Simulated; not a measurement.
**LiGdSe2 (R-3m): single point from a YAML input**

All numbers are computed with an electronic-structure code through its Python package. Level of theory: DFT PBE, plane waves, PAW.

**1. The structure**

The structure is trigonal, space group R-3m (No. 166). The conventional cell has a = 4.103 Å, b = 4.103 Å, c = 19.388 Å, α = 90.00°, β = 90.00°, γ = 120.00°. Li (site symmetry -3m) is surrounded by 6 Se at 2.85 Å. Around Gd (site symmetry -3m) lie 6 Se at 2.89 Å. Se (site symmetry 3m) is surrounded by 3 Li at 2.85 Å and 3 Gd at 2.89 Å.

Input file input.yaml:

```yaml
crystal:
  lattice:
    - [2.05174, 1.184573, 6.462794]
    - [-2.05174, 1.184573, 6.462794]
    - [0.0, -2.369146, 6.462794]
  atoms:
    - { symbol: Li, position: [0.5, 0.5, 0.5] }
    - { symbol: Gd, position: [0.0, 0.0, 0.0], spin: 7.0 }
    - { symbol: Se, position: [0.751647, 0.751647, 0.751647] }
    - { symbol: Se, position: [0.248353, 0.248353, 0.248353] }
magnetization:
  spin_polarized: true
kpoints:
  mp_grid: { kspacing: 0.3 }
hamiltonian:
  xc: pbe
scf:
  occupations: { method: cold, width: 0.15 }
output:
  forces: true
  stress: true
```

**2. Script**

Input file yaml_run.py:

```python
import warnings

import dft as az
import numpy as np

warnings.simplefilter("ignore", az.DeckWarning)

out = az.Session.from_deck("input.yaml").plan(threads=1).execute()
data = out.report

print(f"free energy      {data['free_energy_ev']:.5f} eV")
print(f"per atom         {data['free_energy_ev'] / len(out.lattice.sites):.5f} eV")
print(f"SCF iterations   {data['n_iterations']}  (converged: {data['converged']})")

print("forces (eV/A)")
for site, force in zip(out.lattice.sites, data["forces_ev_ang"]):
    print(f"  {site.symbol:2s} {force[0]:9.4f} {force[1]:9.4f} {force[2]:9.4f}")

stress = np.array(data["stress_gpa"])
print(f"pressure {np.trace(stress) / 3:.3f} GPa")
print(np.round(stress, 3) + 0.0)

print(f"net moment {data['magnetization_mub']:.3f} muB, absolute {data['absolute_magnetization_mub']:.3f} muB")
for index, (site, m) in enumerate(zip(out.lattice.sites, data["site_moments_mub"])):
    print(f"  {index:2d} {site.symbol:2s} {m:7.3f}")
```

**3. The run**

Launch:

```
$ python yaml_run.py
```

What time and memory should one allow on 1 thread of Intel Xeon 6975P-C (Granite Rapids), shared host?

About 11 s, with a peak of 0.61 GiB.
